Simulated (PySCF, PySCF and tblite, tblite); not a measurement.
# C8H8O: conformers and averaged spectra

Which conformers does C8H8O (`C#CC1=CCCCC1=O`) populate, and what do their averaged NMR parameters look like?

Computed with tblite 0.8.0 (tight binding) and PySCF 2.14.0 (DFT, with response routines of our own); each step states its level. Atoms count from 0 throughout.

### Step 1. The molecule as given

17 atoms, charge 0, multiplicity 1; geometry from: MMFF94s geometry.

Bonds of the start (Å): C0–C1 1.21, C0–H9 1.05, C1–C2 1.41, C2–C3 1.34, C2–C7 1.51, C3–C4 1.50, C3–H10 1.09, C4–C5 1.52, C4–H11 1.10, C4–H12 1.09, C5–C6 1.53, C5–H13 1.10, C5–H14 1.09, C6–C7 1.52, C6–H15 1.08, C6–H16 1.10, C7–O8 1.22.

### Step 2. GFN2-xTB relaxation, conformer 1

Job settings and geometry (Å):

```
{"job": {"xc": "GFN2-xTB", "basis": "xTB", "kind": "relax"}, "charge": 0, "multiplicity": 1}
C      3.696600    -0.037200    -0.007500
C      2.482500    -0.017300    -0.034600
C      1.072500    -0.010400    -0.042800
C      0.375900    -1.116900    -0.346700
C     -1.119400    -1.228300    -0.350200
C     -1.786800    -0.096500     0.416900
C     -1.189900     1.255800     0.039500
C      0.319700     1.269600     0.227300
O      0.908200     2.300200     0.521200
H      4.748700    -0.033000     0.017700
H      0.916500    -2.040500    -0.573800
H     -1.425400    -2.187300     0.082500
H     -1.464600    -1.223900    -1.389200
H     -1.637200    -0.266800     1.492500
H     -2.865000    -0.090800     0.236700
H     -1.416300     1.504500    -0.987400
H     -1.623200     2.031000     0.687900
```

Run with:

```
$ OMP_NUM_THREADS=1 python ens_run.py task.json out
```

This one command runs the whole study; its stages follow in the order run.

Standard output:

```text
step      E/eV     max force
  0    -685.17709    1.521
  1    -685.15039    4.153
  2    -685.21676    1.008
  3    -685.22072    1.032
  4    -685.23091    0.238
  5    -685.23754    0.271
  6    -685.24534    0.405
  7    -685.24917    0.227
  8    -685.25121    0.117
  9    -685.25280    0.147
 10    -685.25383    0.137
 11    -685.25440    0.061
 12    -685.25486    0.069
 13    -685.25550    0.138
 14    -685.25639    0.191
 15    -685.25737    0.137
 16    -685.25820    0.077
 17    -685.25893    0.080
 18    -685.25977    0.147
 19    -685.26081    0.156
 20    -685.26182    0.089
 21    -685.26262    0.062
 22    -685.26321    0.103
 23    -685.26368    0.101
 24    -685.26409    0.065
 25    -685.26443    0.046
 26    -685.26470    0.060
 27    -685.26487    0.045
 28    -685.26498    0.031
 29    -685.26498    0.031
 30    -685.26502    0.022
 31    -685.26511    0.021
 32    -685.26513    0.019
 33    -685.26517    0.063
 34    -685.26522    0.034
 35    -685.26524    0.023
 36    -685.26530    0.024
 37    -685.26533    0.023
 38    -685.26536    0.015
 39    -685.26539    0.016
 40    -685.26541    0.018
 41    -685.26544    0.016
 42    -685.26546    0.014
 43    -685.26548    0.008
 44    -685.26550    0.008
 45    -685.26551    0.009
 46    -685.26552    0.010
 47    -685.26553    0.010
 48    -685.26555    0.012
 49    -685.26557    0.011
 50    -685.26558    0.009
 51    -685.26560    0.011
 52    -685.26561    0.012
 53    -685.26563    0.008
 54    -685.26564    0.008
 55    -685.26565    0.007
 56    -685.26565    0.008
 57    -685.26566    0.005
 58    -685.26566    0.003
```

Relaxing gained 0.089 eV and moved the atoms by 0.08 Å on average (rms).

### Step 3. Shieldings, conformer 1: KT2/pcSseg-1 in water

Job settings and geometry (Å):

```
{"job": {"xc": "KT2", "basis": "pcSseg-1", "solvent": "water", "kind": "nmr", "pop": true}, "charge": 0, "multiplicity": 1}
C      3.642056     0.027107     0.010729
C      2.443382    -0.019950    -0.026201
C      1.027157    -0.032502    -0.056473
C      0.342763    -1.151151    -0.346206
C     -1.144278    -1.227059    -0.362034
C     -1.757448    -0.098516     0.460841
C     -1.152723     1.233744     0.035245
C      0.348683     1.256365     0.234262
O      0.943701     2.254081     0.567635
H      4.689977     0.060993     0.042433
H      0.884586    -2.056754    -0.586694
H     -1.467729    -2.200523     0.014076
H     -1.486438    -1.155847    -1.401986
H     -1.549803    -0.267898     1.520190
H     -2.840860    -0.078259     0.329485
H     -1.339258     1.400354    -1.030859
H     -1.590766     2.067846     0.585650
```

Standard output:

```text
coarse grid: 14736 points
cycle   1  E = -391.2069673481  dE =  1.309e+00  |g| = 9.440e-01  |ddm| = 4.128e+00
cycle   2  E = -390.4750853720  dE =  7.319e-01  |g| = 2.025e+00  |ddm| = 4.909e+00
cycle   3  E = -391.3562135733  dE = -8.811e-01  |g| = 3.851e-01  |ddm| = 4.289e+00
cycle   4  E = -391.3904760693  dE = -3.426e-02  |g| = 1.203e-01  |ddm| = 5.186e-01
cycle   5  E = -391.3922250515  dE = -1.749e-03  |g| = 8.794e-02  |ddm| = 1.650e-01
cycle   6  E = -391.3942173129  dE = -1.992e-03  |g| = 2.151e-02  |ddm| = 9.053e-02
cycle   7  E = -391.3943239134  dE = -1.066e-04  |g| = 7.434e-03  |ddm| = 2.496e-02
cycle   8  E = -391.3943370798  dE = -1.317e-05  |g| = 3.176e-03  |ddm| = 1.081e-02
cycle   9  E = -391.3943396927  dE = -2.613e-06  |g| = 6.617e-04  |ddm| = 3.367e-03
final grid: 143848 points
cycle  10  E = -391.4359477665  dE = -3.075e-04  |g| = 1.455e-02  |ddm| = 1.466e-01
cycle  11  E = -391.4358996957  dE =  4.807e-05  |g| = 1.937e-02  |ddm| = 3.428e-02
cycle  12  E = -391.4359885730  dE = -8.888e-05  |g| = 7.913e-03  |ddm| = 2.472e-02
cycle  13  E = -391.4360028130  dE = -1.424e-05  |g| = 1.113e-03  |ddm| = 8.528e-03
cycle  14  E = -391.4360030807  dE = -2.677e-07  |g| = 3.428e-04  |ddm| = 1.505e-03
cycle  15  E = -391.4360031086  dE = -2.790e-08  |g| = 1.333e-04  |ddm| = 4.433e-04
cycle  16  E = -391.4360031127  dE = -4.006e-09  |g| = 5.435e-05  |ddm| = 1.735e-04
cycle  17  E = -391.4360031135  dE = -8.696e-10  |g| = 4.079e-06  |ddm| = 6.572e-05
converged SCF energy = -391.4360031135

GIAO shielding tensors (ppm)
atom      isotropic    diamagn.    paramagn.     s11        s22        s33       span
  0 C      104.179     257.831    -153.652     40.819     59.280    212.438    171.619
  1 C      107.309     243.547    -136.238     14.355     17.737    289.834    275.478
  2 C       68.084     266.817    -198.733     -8.083     76.218    136.118    144.202
  3 C       22.788     252.003    -229.215    -93.024     13.665    147.721    240.745
  4 C      152.165     250.632     -98.467    138.758    152.800    164.935     26.177
  5 C      156.503     249.486     -92.983    140.909    160.081    168.520     27.612
  6 C      142.415     254.576    -112.161    132.084    134.139    161.022     28.938
  7 C       -4.400     244.798    -249.197    -80.614    -34.798    102.212    182.825
  8 O     -223.099     398.499    -621.598   -720.585   -290.616    341.905   1062.490
  9 H       28.412      34.329      -5.918     23.969     24.482     36.784     12.814
 10 H       23.569      30.778      -7.209     20.648     22.364     27.697      7.049
 11 H       28.845      28.207       0.638     24.675     27.011     34.848     10.173
 12 H       28.750      28.777      -0.027     25.411     26.695     34.145      8.734
 13 H       29.536      30.509      -0.973     26.103     28.192     34.313      8.210
 14 H       29.377      28.231       1.146     24.390     27.694     36.047     11.657
 15 H       28.972      30.154      -1.182     26.716     27.527     32.673      5.956
 16 H       29.148      29.656      -0.509     25.194     28.314     33.935      8.741
```

Wall time 35 s (1 thread of Intel Xeon at 2.60GHz, shared host); peak memory 0.82 GiB.

Key values: HOMO -6.08 eV, LUMO -2.70 eV; dipole 5.56 D.

Orbitals, density, ELF and potential are computed afterwards from the orbital file.

Frontier orbitals at KT2/pcSseg-1, with the share of their density that lies nearest to each atom:

```tsv
orbital	energy (eV)	lies on
HOMO	-6.08	O8 58 %; C2, C6 about 9 % each; C7 6 %
LUMO	-2.70	C3 30 %; C7 19 %; O8 17 %
```

ELF in a plane through or near 12 of the atoms.

Ten even steps from '0' (0.00) to '9' (1.00):
```
0000000000000000000000000000
0000000000000000000000000000
0000000000012100000000000000
0000000000367610761000000000
0000000002689711998000000000
0000000003872606999000000000
0000001201588556995000000000
0000013541022493341000000000
0001776785339576864770000000
0008997382833403649994000000
0008997385822513758994000000
0002887786548376763550000000
0000124665123573341000000000
0000001330089756984000000000
0000000000199815996000000000
0000000000199502984000000000
0000000000047100330000000000
0000000000000000000000000000
0000000000000000000000000000
0000000000000000000000000000
```
The map spans 14.6 Å across and 9.8 Å up, centred on the molecule. Atoms in the plane (x, y in Å): C0 (-3.6, -0.1), C1 (-2.4, -0.1), C2 (-1.0, -0.1), C3 (-0.3, -1.2), C4 (1.2, -1.2), C6 (1.1, 1.2), C7 (-0.4, 1.3), O8 (-1.0, 2.3), H9 (-4.7, 0.0), H10 (-0.8, -2.2), H14 (2.8, 0.1), H16 (1.5, 2.2).

On the surface of density 0.002 e/bohr³ the electrostatic potential runs from -2.40 V near O8 to 1.41 V near H9.

### Step 4. Single-point energy, conformer 1: PBE0/def2-SVP in water

Changed since step 3:

```diff
@@ -1,2 +1,2 @@
-{"job": {"xc": "KT2", "basis": "pcSseg-1", "solvent": "water", "kind": "nmr", "pop": true}, "charge": 0, "multiplicity": 1}
+{"job": {"xc": "PBE0", "basis": "def2-SVP", "solvent": "water", "kind": "sp"}, "charge": 0, "multiplicity": 1}
 C      3.642056     0.027107     0.010729
```

Standard output:

```text
coarse grid: 14736 points
cycle   1  E = -383.8950866489  dE =  1.456e+00  |g| = 7.851e-01  |ddm| = 4.731e+00
cycle   2  E = -383.6116561364  dE =  2.834e-01  |g| = 1.436e+00  |ddm| = 3.212e+00
cycle   3  E = -384.0186903961  dE = -4.070e-01  |g| = 1.560e-01  |ddm| = 2.396e+00
cycle   4  E = -384.0242627937  dE = -5.572e-03  |g| = 5.522e-02  |ddm| = 2.268e-01
cycle   5  E = -384.0248604580  dE = -5.977e-04  |g| = 2.724e-02  |ddm| = 6.946e-02
cycle   6  E = -384.0250317545  dE = -1.713e-04  |g| = 6.946e-03  |ddm| = 2.753e-02
cycle   7  E = -384.0250434578  dE = -1.170e-05  |g| = 1.670e-03  |ddm| = 7.733e-03
cycle   8  E = -384.0250440935  dE = -6.357e-07  |g| = 5.033e-04  |ddm| = 2.648e-03
final grid: 143848 points
cycle   9  E = -384.0903380056  dE = -2.853e-05  |g| = 1.092e-02  |ddm| = 4.853e-02
cycle  10  E = -384.0902864015  dE =  5.160e-05  |g| = 1.954e-02  |ddm| = 3.461e-02
cycle  11  E = -384.0903640319  dE = -7.763e-05  |g| = 1.930e-03  |ddm| = 2.372e-02
cycle  12  E = -384.0903648642  dE = -8.323e-07  |g| = 3.323e-04  |ddm| = 2.204e-03
cycle  13  E = -384.0903648849  dE = -2.071e-08  |g| = 1.755e-04  |ddm| = 5.041e-04
cycle  14  E = -384.0903648923  dE = -7.379e-09  |g| = 4.770e-05  |ddm| = 1.849e-04
cycle  15  E = -384.0903648928  dE = -5.565e-10  |g| = 8.465e-06  |ddm| = 5.689e-05
converged SCF energy = -384.0903648928
```

It took 11 s on 1 thread of Intel Xeon at 2.60GHz, shared host; peak memory 0.76 GiB.

This run: HOMO -7.17 eV, LUMO -1.68 eV; dipole 5.50 D.

### Step 5. Couplings, conformer 1: B3LYP/6-31G*+pcJ-1

Changed since step 4:

```diff
@@ -1,2 +1,2 @@
-{"job": {"xc": "PBE0", "basis": "def2-SVP", "solvent": "water", "kind": "sp"}, "charge": 0, "multiplicity": 1}
+{"job": {"xc": "B3LYP", "basis": {"default": "6-31G*", "H": "pcJ-1"}, "nuclei": ["H", "F", "P", "Si", "B"], "kind": "j"}, "charge": 0, "multiplicity": 1}
 C      3.642056     0.027107     0.010729
```

Standard output:

```text
coarse grid: 14736 points
cycle   1  E = -384.7041453442  dE =  1.511e+00  |g| = 8.990e-01  |ddm| = 4.462e+00
cycle   2  E = -384.1087987808  dE =  5.953e-01  |g| = 1.893e+00  |ddm| = 3.695e+00
cycle   3  E = -384.8635860432  dE = -7.548e-01  |g| = 2.816e-01  |ddm| = 2.987e+00
cycle   4  E = -384.8811766719  dE = -1.759e-02  |g| = 1.158e-01  |ddm| = 3.928e-01
cycle   5  E = -384.8834076351  dE = -2.231e-03  |g| = 7.228e-02  |ddm| = 1.468e-01
cycle   6  E = -384.8846982775  dE = -1.291e-03  |g| = 1.392e-02  |ddm| = 7.081e-02
cycle   7  E = -384.8847396301  dE = -4.135e-05  |g| = 5.253e-03  |ddm| = 1.741e-02
cycle   8  E = -384.8847465930  dE = -6.963e-06  |g| = 1.846e-03  |ddm| = 6.932e-03
final grid: 143848 points
cycle   9  E = -384.8130809813  dE = -3.734e-05  |g| = 8.351e-03  |ddm| = 5.306e-02
cycle  10  E = -384.8130479131  dE =  3.307e-05  |g| = 1.499e-02  |ddm| = 2.220e-02
cycle  11  E = -384.8130962384  dE = -4.833e-05  |g| = 3.121e-03  |ddm| = 1.632e-02
cycle  12  E = -384.8130982988  dE = -2.060e-06  |g| = 5.328e-04  |ddm| = 3.229e-03
cycle  13  E = -384.8130983548  dE = -5.596e-08  |g| = 2.744e-04  |ddm| = 7.291e-04
cycle  14  E = -384.8130983737  dE = -1.890e-08  |g| = 7.164e-05  |ddm| = 2.826e-04
cycle  15  E = -384.8130983748  dE = -1.102e-09  |g| = 2.777e-05  |ddm| = 8.015e-05
cycle  16  E = -384.8130983750  dE = -1.764e-10  |g| = 8.458e-06  |ddm| = 3.847e-05
converged SCF energy = -384.8130983750

Indirect spin-spin couplings (Hz)
  i      j    bonds     total        FC       PSO       DSO        SD
  9 H   10 H    5      0.717     1.129     0.302    -0.713         -
  9 H   11 H    6     -1.240    -0.958     0.507    -0.789         -
  9 H   12 H    6     -2.558    -2.258     0.507    -0.808         -
  9 H   13 H    7     -0.213     0.039     0.401    -0.654         -
  9 H   14 H    7     -0.299     0.004     0.578    -0.880         -
  9 H   15 H    6     -0.379    -0.076     0.509    -0.811         -
  9 H   16 H    6     -0.432    -0.114     0.582    -0.899         -
 10 H   11 H    3      7.838     7.739     0.126    -0.028         -
 10 H   12 H    3      3.592     3.835     0.747    -0.991         -
 10 H   13 H    4     -0.892    -0.523     0.783    -1.153         -
 10 H   14 H    4      1.076     1.570     1.245    -1.740         -
 10 H   15 H    5     -0.325     0.088     0.812    -1.225         -
 10 H   16 H    5     -0.579    -0.009     1.196    -1.766         -
 11 H   12 H    2    -21.062   -20.833     1.821    -2.050         -
 11 H   13 H    3      4.500     4.457     0.097    -0.054         -
 11 H   14 H    3      2.368     2.502     0.420    -0.555         -
 11 H   15 H    4     -0.855    -0.420     1.110    -1.545         -
 11 H   16 H    4      0.821     1.290     1.246    -1.714         -
 12 H   13 H    3     11.918    12.751     1.838    -2.670         -
 12 H   14 H    3      5.052     5.000     0.133    -0.081         -
 12 H   15 H    4      0.494     0.011    -1.013     1.497         -
 12 H   16 H    4     -0.889    -0.482     1.012    -1.418         -
 13 H   14 H    2    -13.603   -13.291     1.780    -2.092         -
 13 H   15 H    3     15.534    16.354     1.840    -2.661         -
 13 H   16 H    3      3.397     3.411     0.238    -0.252         -
 14 H   15 H    3      4.465     4.491     0.276    -0.302         -
 14 H   16 H    3      3.720     3.756     0.218    -0.253         -
 15 H   16 H    2    -16.750   -16.568     1.722    -1.905         -
```

Run time: 31 s. Hardware: 1 thread of Intel Xeon at 2.60GHz, shared host; peak memory 1 GiB.

Key values: HOMO -6.60 eV, LUMO -1.63 eV; dipole 3.68 D.

### Step 6. The ensemble: properties at KT2/pcSseg-1 in water

Job settings and geometry (Å):

```
{"job": {"study": "conf", "smiles": "C#CC1=CCCCC1=O", "search": {"seed": 6153, "n_embed": 60, "ff_keep": 14, "window": 3.0, "nmax": 7, "temps": [200, 250, 298.15, 350, 400], "t_ref": 298.15, "order": 0.0005}, "level": {"nmr": {"xc": "KT2", "basis": "pcSseg-1", "solvent": "water"}, "sp": {"xc": "PBE0", "basis": "def2-SVP", "solvent": "water"}, "j": {"xc": "B3LYP", "basis": {"default": "6-31G*", "H": "pcJ-1"}, "nuclei": ["H", "F", "P", "Si", "B"]}}, "kind": "conf"}, "charge": 0, "multiplicity": 1}
C      3.642056     0.027107     0.010729
C      2.443382    -0.019950    -0.026201
C      1.027157    -0.032502    -0.056473
C      0.342763    -1.151151    -0.346206
C     -1.144278    -1.227059    -0.362034
C     -1.757448    -0.098516     0.460841
C     -1.152723     1.233744     0.035245
C      0.348683     1.256365     0.234262
O      0.943701     2.254081     0.567635
H      4.689977     0.060993     0.042433
H      0.884586    -2.056754    -0.586694
H     -1.467729    -2.200523     0.014076
H     -1.486438    -1.155847    -1.401986
H     -1.549803    -0.267898     1.520190
H     -2.840860    -0.078259     0.329485
H     -1.339258     1.400354    -1.030859
H     -1.590766     2.067846     0.585650
```

Standard output:

```text
conformer  sym    E(xTB)   E(DFT)   G(298.15 K)  weight  dipole/D
    1     C1      0.000    0.000    0.000   1.0000    5.504

mean shielding (ppm) by class
class atoms           200 K      250 K   298.15 K      350 K      400 K
  0 C  0            104.179    104.179    104.179    104.179    104.179
  1 C  1            107.308    107.308    107.308    107.308    107.308
  2 C  2             68.084     68.084     68.084     68.084     68.084
  3 C  3             22.788     22.788     22.788     22.788     22.788
  4 C  4            152.165    152.165    152.165    152.165    152.165
  5 C  5            156.503    156.503    156.503    156.503    156.503
  6 C  6            142.415    142.415    142.415    142.415    142.415
  7 C  7               -4.4       -4.4       -4.4       -4.4       -4.4
  8 O  8           -223.099   -223.099   -223.099   -223.099   -223.099
  9 H  9             28.412     28.412     28.412     28.412     28.412
 10 H  10            23.569     23.569     23.569     23.569     23.569
 11 H  11,12         28.797     28.797     28.797     28.797     28.797
 12 H  13,14         29.457     29.457     29.457     29.457     29.457
 13 H  15,16          29.06      29.06      29.06      29.06      29.06
```

The search (ETKDG and KDG, MMFF94s, GFN2-xTB) embedded 60 structures, kept 1 distinct ones after the force field and 1 after xTB; 1 was carried on (window 3.0 kcal/mol at the search's own energies). Energies: PBE0/def2-SVP in water with D3(BJ).

Conformer by conformer (298 K):

```tsv
no.	group	mirror pair	ΔE xTB	ΔE DFT	ΔG	weight (%)	μ (D)	A, B, C (GHz)
1	C1	yes	0.00	0.00	0.00	100.0	5.50	2.89, 1.41, 0.98
```

Energies in kcal/mol. ΔG holds xTB vibrations and rotation, symmetry numbers and mirror pairs.

Shifts against references run at the same level (13C TMS 186.5, 1H TMS 31.60 ppm of shielding), by class of atoms, at 298 K:

```tsv
atoms	environment	average
C7	ketone carbonyl carbon	190.9
C3	β carbon of a C=C–C=O unit	163.7
C2	α carbon of a C=C–C=O unit	118.4
C0	terminal alkyne carbon	82.3
C1	alkyne carbon	79.2
C6	sp3 CH2 α to a carbonyl	44.1
C4	allylic sp3 CH2	34.3
C5	sp3 CH2 in a ring	30.0
H10	hydrogen on a β carbon of a C=C–C=O unit	8.03
H9	hydrogen on a terminal alkyne carbon	3.18
H11, H12	hydrogen on an allylic sp3 CH2	2.80
H15, H16	hydrogen on an sp3 CH2 α to a carbonyl	2.54
H13, H14	hydrogen on an sp3 CH2 in a ring	2.14
O8	ketone oxygen	-223.1 (σ)
```

Couplings (Hz, B3LYP/6-31G*+pcJ-1; one pair named for each class), from conformers that hold 100 % of the weight:

```tsv
pair	bonds	average
H11–H12	2	-21.1
H15–H16	2	-16.8
H13–H14	2	-13.6
H13–H15	3	9.6
H11–H14	3	7.1
H10–H11	3	5.7
H11–H13	3	4.8
H13–H16	3	3.9
H11–H15	4	-0.9
H11–H16	4	0.7
```

Effective distances for nuclear Overhauser effects, ⟨r⁻⁶⟩^(−1/6) over all pairs of two classes (Å): H10···H11 2.53; H11···H13 2.56; H13···H15 2.59; H11···H15 3.14; H10···H13 3.92.

### Step 7. Results

| quantity | value |
| --- | --- |
| conformers | 1; the first in weight is no. 1 (C1), 100 % at 298 K |
| root-mean-square dipole | 5.50 D |
| averaged 13C shifts (KT2/pcSseg-1 in water) | 190.9, 163.7, 118.4, 82.3, 79.2, 44.1, 34.3, 30.0 ppm |
| averaged 1H shifts (KT2/pcSseg-1 in water) | 8.03, 3.18, 2.80, 2.54, 2.14 ppm |

The search found one conformer in the window, so the averages are its own values.
